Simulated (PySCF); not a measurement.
# CH6O3Si: core binding energies at several levels of theory, part 2 of 3

PySCF 2.14.0. Atoms count from 0. The steps go on from the part before.

## Step 6: X-ray photoelectron lines: PBE, X2C

What the job is given:

```
{"job": {"kind": "xps", "xc": "PBE"}, "charge": 0, "multiplicity": 1}
C      1.772227    -0.007076     0.126481
O      0.596812     0.733618    -0.061220
Si    -0.866545     0.142960    -0.529322
O     -1.028259    -1.292000     0.287251
O     -2.015190     1.260192    -0.149328
H      1.565347    -1.016140     0.521346
H      2.415991     0.521539     0.846552
H      2.334774    -0.109688    -0.818454
H     -0.999036    -0.064990    -1.991036
H     -1.784106    -1.840355     0.060346
H     -1.953702     1.646353     0.730027
```

Method: delta-SCF UKS PBE, pcX-2 on the ionised atom, pcseg-1 elsewhere, spin-free X2C.

The program printed:

```text
ground state, core basis on atom 0 (C), 135 functions
  cycle   1  E = -556.97373454  |g| = 1.17e+00
  cycle   2  E = -556.16551582  |g| = 2.32e+00
  cycle   3  E = -557.22698233  |g| = 1.22e-01
  cycle   4  E = -557.22926868  |g| = 8.58e-02
  cycle   5  E = -557.23052472  |g| = 2.91e-02
  cycle   6  E = -557.23068391  |g| = 8.09e-03
  cycle   7  E = -557.23069796  |g| = 1.33e-03
  cycle   8  E = -557.23069731  |g| = 3.49e-04
  E(ground) = -557.23029824 Eh
hole in C 1s of atom 0
  cycle   1  E = -545.97978290  |g| = 1.51e+00
  cycle   2  E = -542.77622101  |g| = 2.72e+00
  cycle   3  E = -545.98077835  |g| = 1.15e+00
  cycle   4  E = -546.45392517  |g| = 4.15e-01
  cycle   5  E = -546.50504305  |g| = 2.01e-01
  cycle   6  E = -546.51691453  |g| = 9.22e-02
  cycle   7  E = -546.51998956  |g| = 1.87e-02
  cycle   8  E = -546.52012382  |g| = 7.04e-03
  cycle   9  E = -546.52014034  |g| = 2.23e-03
  cycle  10  E = -546.52014212  |g| = 4.14e-04
  E(ion) = -546.51978738 Eh   <S^2> = 0.7616   hole on atom = 1.000   binding energy = 291.448 eV
ground state, core basis on atom 1 (O), 135 functions
  cycle   1  E = -557.26158042  |g| = 1.14e-01
  cycle   2  E = -557.26094749  |g| = 6.98e-02
  cycle   3  E = -557.26057552  |g| = 8.46e-02
  cycle   4  E = -557.26178348  |g| = 5.02e-03
  cycle   5  E = -557.26178794  |g| = 1.43e-03
  cycle   6  E = -557.26178757  |g| = 3.28e-04
  E(ground) = -557.26148774 Eh
hole in O 1s of atom 1
  cycle   1  E = -536.69897600  |g| = 2.25e+00
  cycle   2  E = -535.89734832  |g| = 2.48e+00
  cycle   3  E = -537.43214795  |g| = 5.06e-01
  cycle   4  E = -537.44565430  |g| = 4.34e-01
  cycle   5  E = -537.51541743  |g| = 8.84e-02
  cycle   6  E = -537.51781567  |g| = 3.83e-02
  cycle   7  E = -537.51835512  |g| = 6.60e-03
  cycle   8  E = -537.51836903  |g| = 1.68e-03
  cycle   9  E = -537.51836971  |g| = 3.58e-04
  E(ion) = -537.51820977 Eh   <S^2> = 0.7564   hole on atom = 1.000   binding energy = 537.242 eV
ground state, core basis on atom 2 (Si), 146 functions
  cycle   1  E = -557.31802588  |g| = 2.79e-01
  cycle   2  E = -557.31650276  |g| = 1.28e-01
  cycle   3  E = -557.31496166  |g| = 1.53e-01
  cycle   4  E = -557.31912215  |g| = 2.85e-02
  cycle   5  E = -557.31926655  |g| = 4.74e-03
  cycle   6  E = -557.31926955  |g| = 1.34e-03
  cycle   7  E = -557.31926863  |g| = 1.99e-04
  E(ground) = -557.31901041 Eh
hole in Si 1s of atom 2
  cycle   1  E = -488.46010119  |g| = 4.42e+00
  cycle   2  E = -488.19850154  |g| = 2.50e+00
  cycle   3  E = -488.82951690  |g| = 1.24e+00
  cycle   4  E = -489.42726890  |g| = 5.06e-01
  cycle   5  E = -489.50869504  |g| = 1.67e-01
  cycle   6  E = -489.52075966  |g| = 5.27e-02
  cycle   7  E = -489.52156639  |g| = 2.46e-02
  cycle   8  E = -489.52178084  |g| = 5.40e-03
  cycle   9  E = -489.52179435  |g| = 1.08e-03
  cycle  10  E = -489.52179473  |g| = 2.37e-04
  E(ion) = -489.52155481 Eh   <S^2> = 0.7513   hole on atom = 1.000   binding energy = 1844.863 eV
hole in Si 2p of atom 2
  cycle   1  E = -553.05457848  |g| = 1.24e+00
  cycle   2  E = -552.75001664  |g| = 1.37e+00
  cycle   3  E = -553.26033972  |g| = 5.15e-01
  cycle   4  E = -553.35981886  |g| = 1.51e-01
  cycle   5  E = -553.36715656  |g| = 5.33e-02
  cycle   6  E = -553.36805264  |g| = 3.14e-02
  cycle   7  E = -553.36842329  |g| = 3.76e-03
  cycle   8  E = -553.36842932  |g| = 1.47e-03
  cycle   9  E = -553.36843016  |g| = 2.30e-04
  E(ion) = -553.36820358 Eh   <S^2> = 0.7515   hole on atom = 1.002   binding energy = 107.507 eV
  2p3/2 = 107.332 eV   2p1/2 = 107.958 eV
ground state, core basis on atom 3 (O), 135 functions
  cycle   1  E = -557.26109788  |g| = 1.17e-01
  cycle   2  E = -557.26042514  |g| = 7.32e-02
  cycle   3  E = -557.26016059  |g| = 8.35e-02
  cycle   4  E = -557.26140741  |g| = 7.54e-03
  cycle   5  E = -557.26142012  |g| = 2.00e-03
  cycle   6  E = -557.26142137  |g| = 5.86e-04
  cycle   7  E = -557.26142113  |g| = 6.08e-05
  E(ground) = -557.26091975 Eh
hole in O 1s of atom 3
  cycle   1  E = -536.69379318  |g| = 2.24e+00
  cycle   2  E = -534.07249711  |g| = 2.86e+00
  cycle   3  E = -537.00383002  |g| = 1.07e+00
  cycle   4  E = -537.38509428  |g| = 5.58e-01
  cycle   5  E = -537.48812481  |g| = 1.80e-01
  cycle   6  E = -537.49728189  |g| = 8.94e-02
  cycle   7  E = -537.50024966  |g| = 2.42e-02
  cycle   8  E = -537.50045199  |g| = 8.39e-03
  cycle   9  E = -537.50048349  |g| = 1.19e-03
  cycle  10  E = -537.50048472  |g| = 4.14e-04
  E(ion) = -537.49994874 Eh   <S^2> = 0.7563   hole on atom = 1.000   binding energy = 537.723 eV
```

Wall time 16 s (1 thread of Arm Neoverse V1, shared host); peak memory 0.52 GiB.

Binding energies by hole, beside the orbital energy of the ground state; the difference holds orbital relaxation and, for a density functional, its self-interaction error:

```tsv
hole	stands for	environment	ΔSCF (eV; 2p as the shell's mean)	−ε (eV)	⟨S²⟩
C1s on C0	C0	methyl carbon bonded to O	291.45	270.3	0.762
O1s on O1	O1	oxygen bonded to C, Si	537.24	510.5	0.756
Si1s on Si2	Si2	silicon bonded to 3 O, H	1844.86	1784.4	0.751
Si2p on Si2	Si2	silicon bonded to 3 O, H	107.54	94.8	0.751
O1s on O3	O3, O4	oxygen bonded to Si, H	537.72	510.7	0.756
```

Each hole run stands for the others of its class of like atoms.

With the spin-orbit splitting: Si2 2p3/2 107.33, 2p1/2 107.96 eV. The table gives each 2p level as the mean over the whole 2p shell (two parts 2p3/2, one part 2p1/2), which differs a little from the single hole in the log.

## Step 7: Core-electron binding energies: HF, X2C

Settings changed since step 6:

```diff
@@ -1,2 +1,2 @@
-{"job": {"kind": "xps", "xc": "PBE"}, "charge": 0, "multiplicity": 1}
+{"job": {"kind": "xps", "xc": "HF"}, "charge": 0, "multiplicity": 1}
 C      1.772227    -0.007076     0.126481
```

Method: delta-SCF UKS HF, pcX-2 on the ionised atom, pcseg-1 elsewhere, spin-free X2C.

The program printed:

```text
ground state, core basis on atom 0 (C), 135 functions
  cycle   1  E = -555.53932097  |g| = 7.39e-01
  cycle   2  E = -555.62631815  |g| = 4.03e-01
  cycle   3  E = -555.65603429  |g| = 5.95e-02
  cycle   4  E = -555.65699058  |g| = 1.01e-02
  cycle   5  E = -555.65702543  |g| = 3.09e-03
  cycle   6  E = -555.65702794  |g| = 9.04e-04
  cycle   7  E = -555.65702819  |g| = 2.84e-04
  E(ground) = -555.65702819 Eh
hole in C 1s of atom 0
  cycle   1  E = -544.37227468  |g| = 1.48e+00
  cycle   2  E = -544.72935283  |g| = 7.43e-01
  cycle   3  E = -544.90232607  |g| = 1.18e-01
  cycle   4  E = -544.90766057  |g| = 3.68e-02
  cycle   5  E = -544.90843272  |g| = 1.79e-02
  cycle   6  E = -544.90898831  |g| = 1.08e-02
  cycle   7  E = -544.90931700  |g| = 3.76e-03
  cycle   8  E = -544.90934953  |g| = 1.63e-03
  cycle   9  E = -544.90935329  |g| = 7.50e-04
  cycle  10  E = -544.90935431  |g| = 3.65e-04
  E(ion) = -544.90935431 Eh   <S^2> = 0.7929   hole on atom = 1.000   binding energy = 292.459 eV
ground state, core basis on atom 1 (O), 135 functions
  cycle   1  E = -555.69323323  |g| = 3.93e-02
  cycle   2  E = -555.69337907  |g| = 8.36e-03
  cycle   3  E = -555.69338924  |g| = 4.87e-03
  cycle   4  E = -555.69339306  |g| = 5.67e-04
  cycle   5  E = -555.69339320  |g| = 2.08e-04
  E(ground) = -555.69339320 Eh
hole in O 1s of atom 1
  cycle   1  E = -535.12824340  |g| = 2.21e+00
  cycle   2  E = -535.65304128  |g| = 1.16e+00
  cycle   3  E = -535.93692639  |g| = 1.05e-01
  cycle   4  E = -535.93997793  |g| = 2.30e-02
  cycle   5  E = -535.94029694  |g| = 1.32e-02
  cycle   6  E = -535.94044572  |g| = 5.16e-03
  cycle   7  E = -535.94047448  |g| = 1.51e-03
  cycle   8  E = -535.94047693  |g| = 4.96e-04
  E(ion) = -535.94047693 Eh   <S^2> = 0.7680   hole on atom = 1.000   binding energy = 537.504 eV
ground state, core basis on atom 2 (Si), 146 functions
  cycle   1  E = -555.75110124  |g| = 9.16e-02
  cycle   2  E = -555.75180294  |g| = 3.10e-02
  cycle   3  E = -555.75194221  |g| = 1.19e-02
  cycle   4  E = -555.75196899  |g| = 1.31e-03
  cycle   5  E = -555.75196959  |g| = 4.38e-04
  E(ground) = -555.75196959 Eh
hole in Si 1s of atom 2
  cycle   1  E = -486.76275238  |g| = 4.32e+00
  cycle   2  E = -487.67423425  |g| = 9.99e-01
  cycle   3  E = -487.77270483  |g| = 1.43e-01
  cycle   4  E = -487.77866466  |g| = 5.54e-02
  cycle   5  E = -487.77983921  |g| = 8.19e-03
  cycle   6  E = -487.77989728  |g| = 3.36e-03
  cycle   7  E = -487.77991212  |g| = 1.45e-03
  cycle   8  E = -487.77991532  |g| = 7.68e-04
  cycle   9  E = -487.77991615  |g| = 3.47e-04
  E(ion) = -487.77991615 Eh   <S^2> = 0.7535   hole on atom = 1.000   binding energy = 1849.614 eV
hole in Si 2p of atom 2
  cycle   1  E = -551.48314455  |g| = 1.21e+00
  cycle   2  E = -551.74303904  |g| = 4.14e-01
  cycle   3  E = -551.77727993  |g| = 6.63e-02
  cycle   4  E = -551.77885453  |g| = 2.49e-02
  cycle   5  E = -551.77918621  |g| = 7.15e-03
  cycle   6  E = -551.77925006  |g| = 3.44e-03
  cycle   7  E = -551.77927155  |g| = 1.51e-03
  cycle   8  E = -551.77927584  |g| = 7.44e-04
  cycle   9  E = -551.77927674  |g| = 2.79e-04
  E(ion) = -551.77927674 Eh   <S^2> = 0.7575   hole on atom = 1.002   binding energy = 108.102 eV
  2p3/2 = 107.919 eV   2p1/2 = 108.515 eV
ground state, core basis on atom 3 (O), 135 functions
  cycle   1  E = -555.69042408  |g| = 3.72e-02
  cycle   2  E = -555.69055174  |g| = 9.13e-03
  cycle   3  E = -555.69056422  |g| = 5.01e-03
  cycle   4  E = -555.69056872  |g| = 6.11e-04
  cycle   5  E = -555.69056893  |g| = 1.69e-04
  E(ground) = -555.69056893 Eh
hole in O 1s of atom 3
  cycle   1  E = -535.11262753  |g| = 2.20e+00
  cycle   2  E = -535.64509970  |g| = 1.12e+00
  cycle   3  E = -535.90585020  |g| = 9.86e-02
  cycle   4  E = -535.90853949  |g| = 2.38e-02
  cycle   5  E = -535.90886509  |g| = 1.39e-02
  cycle   6  E = -535.90903154  |g| = 4.88e-03
  cycle   7  E = -535.90906048  |g| = 1.32e-03
  cycle   8  E = -535.90906275  |g| = 4.72e-04
  E(ion) = -535.90906275 Eh   <S^2> = 0.7676   hole on atom = 1.000   binding energy = 538.282 eV
```

Wall time 16 s (1 thread of Arm Neoverse V1, shared host); peak memory 0.52 GiB.

The holes in one table. −ε is the ground-state orbital energy:

```tsv
hole	stands for	environment	ΔSCF (eV; 2p as the shell's mean)	−ε (eV)	⟨S²⟩
C1s on C0	C0	methyl carbon bonded to O	292.46	307.1	0.793
O1s on O1	O1	oxygen bonded to C, Si	537.50	559.6	0.768
Si1s on Si2	Si2	silicon bonded to 3 O, H	1849.61	1877.3	0.753
Si2p on Si2	Si2	silicon bonded to 3 O, H	108.12	116.2	0.757
O1s on O3	O3, O4	oxygen bonded to Si, H	538.28	560.0	0.768
```

Each hole run stands for the others of its class of like atoms.

With the spin-orbit splitting: Si2 2p3/2 107.92, 2p1/2 108.51 eV. The table gives each 2p level as the mean over the whole 2p shell (two parts 2p3/2, one part 2p1/2), which differs a little from the single hole in the log.

## Step 8: Core holes by ΔSCF: SCAN, X2C

Settings changed since step 7:

```diff
@@ -1,2 +1,2 @@
-{"job": {"kind": "xps", "xc": "HF"}, "charge": 0, "multiplicity": 1}
+{"job": {"kind": "xps", "basis": "pcX-1"}, "charge": 0, "multiplicity": 1}
 C      1.772227    -0.007076     0.126481
```

Level: delta-SCF UKS SCAN, pcX-1 on the ionised atom, pcseg-1 elsewhere, spin-free X2C.

The program printed:

```text
ground state, core basis on atom 0 (C), 114 functions
  cycle   1  E = -557.33809505  |g| = 1.05e+00
  cycle   2  E = -556.92902465  |g| = 1.79e+00
  cycle   3  E = -557.54374084  |g| = 9.18e-02
  cycle   4  E = -557.54516123  |g| = 5.10e-02
  cycle   5  E = -557.54559804  |g| = 1.87e-02
  cycle   6  E = -557.54566233  |g| = 5.12e-03
  cycle   7  E = -557.54566927  |g| = 1.26e-03
  cycle   8  E = -557.54566921  |g| = 2.89e-04
  E(ground) = -557.58967405 Eh
hole in C 1s of atom 0
  cycle   1  E = -546.25858159  |g| = 1.49e+00
  cycle   2  E = -543.92114597  |g| = 2.48e+00
  cycle   3  E = -546.45965983  |g| = 9.14e-01
  cycle   4  E = -546.74955502  |g| = 3.67e-01
  cycle   5  E = -546.79355337  |g| = 1.27e-01
  cycle   6  E = -546.79844294  |g| = 5.29e-02
  cycle   7  E = -546.79947183  |g| = 1.15e-02
  cycle   8  E = -546.79953396  |g| = 4.71e-03
  cycle   9  E = -546.79954532  |g| = 3.05e-03
  cycle  10  E = -546.79955026  |g| = 1.28e-03
  cycle  11  E = -546.79955170  |g| = 3.66e-04
  E(ion) = -546.84264866 Eh   <S^2> = 0.7712   hole on atom = 1.000   binding energy = 292.441 eV
ground state, core basis on atom 1 (O), 114 functions
  cycle   1  E = -557.54833055  |g| = 4.11e-02
  cycle   2  E = -557.54807603  |g| = 4.85e-02
  cycle   3  E = -557.54866382  |g| = 7.57e-03
  cycle   4  E = -557.54866923  |g| = 6.57e-03
  cycle   5  E = -557.54867331  |g| = 2.89e-04
  E(ground) = -557.59022749 Eh
hole in O 1s of atom 1
  cycle   1  E = -536.95712826  |g| = 2.22e+00
  cycle   2  E = -536.50558271  |g| = 2.17e+00
  cycle   3  E = -537.70178287  |g| = 4.49e-01
  cycle   4  E = -537.73439311  |g| = 2.81e-01
  cycle   5  E = -537.76315993  |g| = 6.03e-02
  cycle   6  E = -537.76433014  |g| = 2.22e-02
  cycle   7  E = -537.76450015  |g| = 7.53e-03
  cycle   8  E = -537.76451997  |g| = 1.96e-03
  cycle   9  E = -537.76452278  |g| = 6.43e-04
  cycle  10  E = -537.76452266  |g| = 1.33e-04
  E(ion) = -537.80698570 Eh   <S^2> = 0.7613   hole on atom = 1.000   binding energy = 538.329 eV
ground state, core basis on atom 2 (Si), 126 functions
  cycle   1  E = -557.64901233  |g| = 1.86e-01
  cycle   2  E = -557.64892206  |g| = 5.52e-02
  cycle   3  E = -557.64867291  |g| = 5.91e-02
  cycle   4  E = -557.64927573  |g| = 1.35e-02
  cycle   5  E = -557.64930438  |g| = 1.85e-03
  cycle   6  E = -557.64930692  |g| = 4.19e-04
  E(ground) = -557.65215737 Eh
hole in Si 1s of atom 2
  cycle   1  E = -488.67808994  |g| = 4.35e+00
  cycle   2  E = -488.85763279  |g| = 2.11e+00
  cycle   3  E = -489.31343609  |g| = 9.36e-01
  cycle   4  E = -489.66067912  |g| = 3.52e-01
  cycle   5  E = -489.70110784  |g| = 9.80e-02
  cycle   6  E = -489.70487435  |g| = 3.66e-02
  cycle   7  E = -489.70518056  |g| = 2.25e-02
  cycle   8  E = -489.70536645  |g| = 3.70e-03
  cycle   9  E = -489.70537226  |g| = 1.23e-03
  cycle  10  E = -489.70537250  |g| = 1.67e-04
  E(ion) = -489.71590510 Eh   <S^2> = 0.7519   hole on atom = 1.000   binding energy = 1848.640 eV
hole in Si 2p of atom 2
  cycle   1  E = -553.34241362  |g| = 1.23e+00
  cycle   2  E = -553.25598530  |g| = 1.09e+00
  cycle   3  E = -553.57809317  |g| = 3.99e-01
  cycle   4  E = -553.63981830  |g| = 1.08e-01
  cycle   5  E = -553.64350886  |g| = 3.64e-02
  cycle   6  E = -553.64392896  |g| = 2.03e-02
  cycle   7  E = -553.64407513  |g| = 4.99e-03
  cycle   8  E = -553.64408349  |g| = 1.89e-03
  cycle   9  E = -553.64408547  |g| = 2.05e-04
  E(ion) = -553.65667975 Eh   <S^2> = 0.7514   hole on atom = 1.003   binding energy = 108.722 eV
  2p3/2 = 108.553 eV   2p1/2 = 109.177 eV
ground state, core basis on atom 3 (O), 114 functions
  cycle   1  E = -557.54732389  |g| = 3.94e-02
  cycle   2  E = -557.54716861  |g| = 4.43e-02
  cycle   3  E = -557.54752929  |g| = 1.36e-02
  cycle   4  E = -557.54756058  |g| = 3.93e-03
  cycle   5  E = -557.54756362  |g| = 1.17e-03
  cycle   6  E = -557.54756612  |g| = 2.32e-04
  E(ground) = -557.58906013 Eh
hole in O 1s of atom 3
  cycle   1  E = -536.95122008  |g| = 2.21e+00
  cycle   2  E = -536.05963218  |g| = 2.32e+00
  cycle   3  E = -537.55379154  |g| = 6.96e-01
  cycle   4  E = -537.64793207  |g| = 5.02e-01
  cycle   5  E = -537.73983383  |g| = 9.70e-02
  cycle   6  E = -537.74235151  |g| = 5.19e-02
  cycle   7  E = -537.74334130  |g| = 1.23e-02
  cycle   8  E = -537.74339445  |g| = 5.59e-03
  cycle   9  E = -537.74341071  |g| = 1.24e-03
  cycle  10  E = -537.74341219  |g| = 4.50e-04
  E(ion) = -537.78663700 Eh   <S^2> = 0.7610   hole on atom = 1.000   binding energy = 538.851 eV
```

It took 20 s on 1 thread of Arm Neoverse V1, shared host; peak memory 0.52 GiB.

The holes in one table. −ε is the ground-state orbital energy:

```tsv
hole	stands for	environment	ΔSCF (eV; 2p as the shell's mean)	−ε (eV)	⟨S²⟩
C1s on C0	C0	methyl carbon bonded to O	292.44	274.8	0.771
O1s on O1	O1	oxygen bonded to C, Si	538.33	516.3	0.761
Si1s on Si2	Si2	silicon bonded to 3 O, H	1848.64	1794.6	0.752
Si2p on Si2	Si2	silicon bonded to 3 O, H	108.76	97.3	0.751
O1s on O3	O3, O4	oxygen bonded to Si, H	538.85	516.4	0.761
```

Each hole run stands for the others of its class of like atoms.

With the spin-orbit splitting: Si2 2p3/2 108.55, 2p1/2 109.18 eV. The table gives each 2p level as the mean over the whole 2p shell (two parts 2p3/2, one part 2p1/2), which differs a little from the single hole in the log.

## Step 9: X-ray photoelectron lines: SCAN, X2C

Settings changed since step 8:

```diff
@@ -1,2 +1,2 @@
-{"job": {"kind": "xps", "basis": "pcX-1"}, "charge": 0, "multiplicity": 1}
+{"job": {"kind": "xps", "basis": "def2-TZVP"}, "charge": 0, "multiplicity": 1}
 C      1.772227    -0.007076     0.126481
```

Method: delta-SCF UKS SCAN, def2-TZVP on the ionised atom, pcseg-1 elsewhere, spin-free X2C.

The program printed:

```text
ground state, core basis on atom 0 (C), 121 functions
  cycle   1  E = -557.35718529  |g| = 1.06e+00
  cycle   2  E = -556.93478578  |g| = 1.81e+00
  cycle   3  E = -557.56403301  |g| = 9.98e-02
  cycle   4  E = -557.56554642  |g| = 6.18e-02
  cycle   5  E = -557.56620630  |g| = 1.88e-02
  cycle   6  E = -557.56627007  |g| = 5.47e-03
  cycle   7  E = -557.56627568  |g| = 1.29e-03
  cycle   8  E = -557.56627608  |g| = 3.02e-04
  E(ground) = -557.61058644 Eh
hole in C 1s of atom 0
  cycle   1  E = -546.27855798  |g| = 1.46e+00
  cycle   2  E = -543.98888675  |g| = 2.34e+00
  cycle   3  E = -546.45037190  |g| = 9.30e-01
  cycle   4  E = -546.75537203  |g| = 3.64e-01
  cycle   5  E = -546.79998297  |g| = 1.36e-01
  cycle   6  E = -546.80569325  |g| = 5.95e-02
  cycle   7  E = -546.80699716  |g| = 1.29e-02
  cycle   8  E = -546.80707219  |g| = 5.20e-03
  cycle   9  E = -546.80708747  |g| = 3.46e-03
  cycle  10  E = -546.80709296  |g| = 1.33e-03
  cycle  11  E = -546.80709585  |g| = 3.99e-04
  E(ion) = -546.85018629 Eh   <S^2> = 0.7702   hole on atom = 1.000   binding energy = 292.805 eV
ground state, core basis on atom 1 (O), 121 functions
  cycle   1  E = -557.59461483  |g| = 5.06e-02
  cycle   2  E = -557.59358152  |g| = 9.05e-02
  cycle   3  E = -557.59506498  |g| = 8.32e-03
  cycle   4  E = -557.59507714  |g| = 2.35e-03
  cycle   5  E = -557.59507678  |g| = 8.64e-04
  cycle   6  E = -557.59507604  |g| = 2.32e-04
  E(ground) = -557.63729751 Eh
hole in O 1s of atom 1
  cycle   1  E = -536.99607138  |g| = 2.14e+00
  cycle   2  E = -536.58012738  |g| = 1.96e+00
  cycle   3  E = -537.70287833  |g| = 5.05e-01
  cycle   4  E = -537.76051845  |g| = 2.75e-01
  cycle   5  E = -537.78765285  |g| = 6.64e-02
  cycle   6  E = -537.78916189  |g| = 2.11e-02
  cycle   7  E = -537.78932363  |g| = 5.64e-03
  cycle   8  E = -537.78933568  |g| = 2.10e-03
  cycle   9  E = -537.78933750  |g| = 5.88e-04
  cycle  10  E = -537.78933701  |g| = 1.36e-04
  E(ion) = -537.83236145 Eh   <S^2> = 0.7610   hole on atom = 1.000   binding energy = 538.920 eV
ground state, core basis on atom 2 (Si), 123 functions
  cycle   1  E = -557.61286911  |g| = 1.13e-01
  cycle   2  E = -557.60966013  |g| = 1.73e-01
  cycle   3  E = -557.61495661  |g| = 2.45e-02
  cycle   4  E = -557.61506647  |g| = 3.70e-03
  cycle   5  E = -557.61506670  |g| = 2.23e-03
  cycle   6  E = -557.61506872  |g| = 4.44e-04
  E(ground) = -557.61873004 Eh
hole in Si 1s of atom 2
  cycle   1  E = -488.63051873  |g| = 2.95e+00
  cycle   2  E = -488.69550528  |g| = 1.78e+00
  cycle   3  E = -489.18605480  |g| = 8.81e-01
  cycle   4  E = -489.52144693  |g| = 2.32e-01
  cycle   5  E = -489.53828289  |g| = 8.34e-02
  cycle   6  E = -489.54108743  |g| = 3.04e-02
  cycle   7  E = -489.54141114  |g| = 9.51e-03
  cycle   8  E = -489.54144197  |g| = 2.97e-03
  cycle   9  E = -489.54144618  |g| = 6.30e-04
  cycle  10  E = -489.54144690  |g| = 1.34e-04
  E(ion) = -489.55226932 Eh   <S^2> = 0.7516   hole on atom = 1.000   binding energy = 1852.183 eV
hole in Si 2p of atom 2
  cycle   1  E = -553.31413561  |g| = 1.19e+00
  cycle   2  E = -553.18276220  |g| = 1.09e+00
  cycle   3  E = -553.53216012  |g| = 4.47e-01
  cycle   4  E = -553.61018633  |g| = 1.11e-01
  cycle   5  E = -553.61437681  |g| = 3.46e-02
  cycle   6  E = -553.61469594  |g| = 2.24e-02
  cycle   7  E = -553.61488119  |g| = 3.83e-03
  cycle   8  E = -553.61488609  |g| = 1.65e-03
  cycle   9  E = -553.61488843  |g| = 2.36e-04
  E(ion) = -553.62945691 Eh   <S^2> = 0.7514   hole on atom = 1.003   binding energy = 108.554 eV
  2p3/2 = 108.383 eV   2p1/2 = 108.997 eV
ground state, core basis on atom 3 (O), 121 functions
  cycle   1  E = -557.59438949  |g| = 5.44e-02
  cycle   2  E = -557.59337695  |g| = 9.26e-02
  cycle   3  E = -557.59486304  |g| = 8.89e-03
  cycle   4  E = -557.59488012  |g| = 2.38e-03
  cycle   5  E = -557.59488019  |g| = 9.09e-04
  cycle   6  E = -557.59488065  |g| = 2.07e-04
  E(ground) = -557.63648319 Eh
hole in O 1s of atom 3
  cycle   1  E = -536.99116900  |g| = 2.13e+00
  cycle   2  E = -536.04552294  |g| = 2.13e+00
  cycle   3  E = -537.52973335  |g| = 7.69e-01
  cycle   4  E = -537.68753868  |g| = 4.69e-01
  cycle   5  E = -537.76519906  |g| = 1.10e-01
  cycle   6  E = -537.76876376  |g| = 5.17e-02
  cycle   7  E = -537.76974237  |g| = 1.33e-02
  cycle   8  E = -537.76980256  |g| = 5.90e-03
  cycle   9  E = -537.76982188  |g| = 1.38e-03
  cycle  10  E = -537.76982269  |g| = 5.25e-04
  cycle  11  E = -537.76982176  |g| = 1.01e-04
  E(ion) = -537.81296571 Eh   <S^2> = 0.7609   hole on atom = 1.000   binding energy = 539.425 eV
```

Wall time 24 s (1 thread of Arm Neoverse V1, shared host); peak memory 0.52 GiB.

The holes in one table. −ε is the ground-state orbital energy:

```tsv
hole	stands for	environment	ΔSCF (eV; 2p as the shell's mean)	−ε (eV)	⟨S²⟩
C1s on C0	C0	methyl carbon bonded to O	292.81	274.8	0.770
O1s on O1	O1	oxygen bonded to C, Si	538.92	516.5	0.761
Si1s on Si2	Si2	silicon bonded to 3 O, H	1852.18	1795.4	0.752
Si2p on Si2	Si2	silicon bonded to 3 O, H	108.59	97.1	0.751
O1s on O3	O3, O4	oxygen bonded to Si, H	539.43	516.6	0.761
```

Each hole run stands for the others of its class of like atoms.

With the spin-orbit splitting: Si2 2p3/2 108.38, 2p1/2 109.00 eV. The table gives each 2p level as the mean over the whole 2p shell (two parts 2p3/2, one part 2p1/2), which differs a little from the single hole in the log.

(Continued in part 3 of 3.)
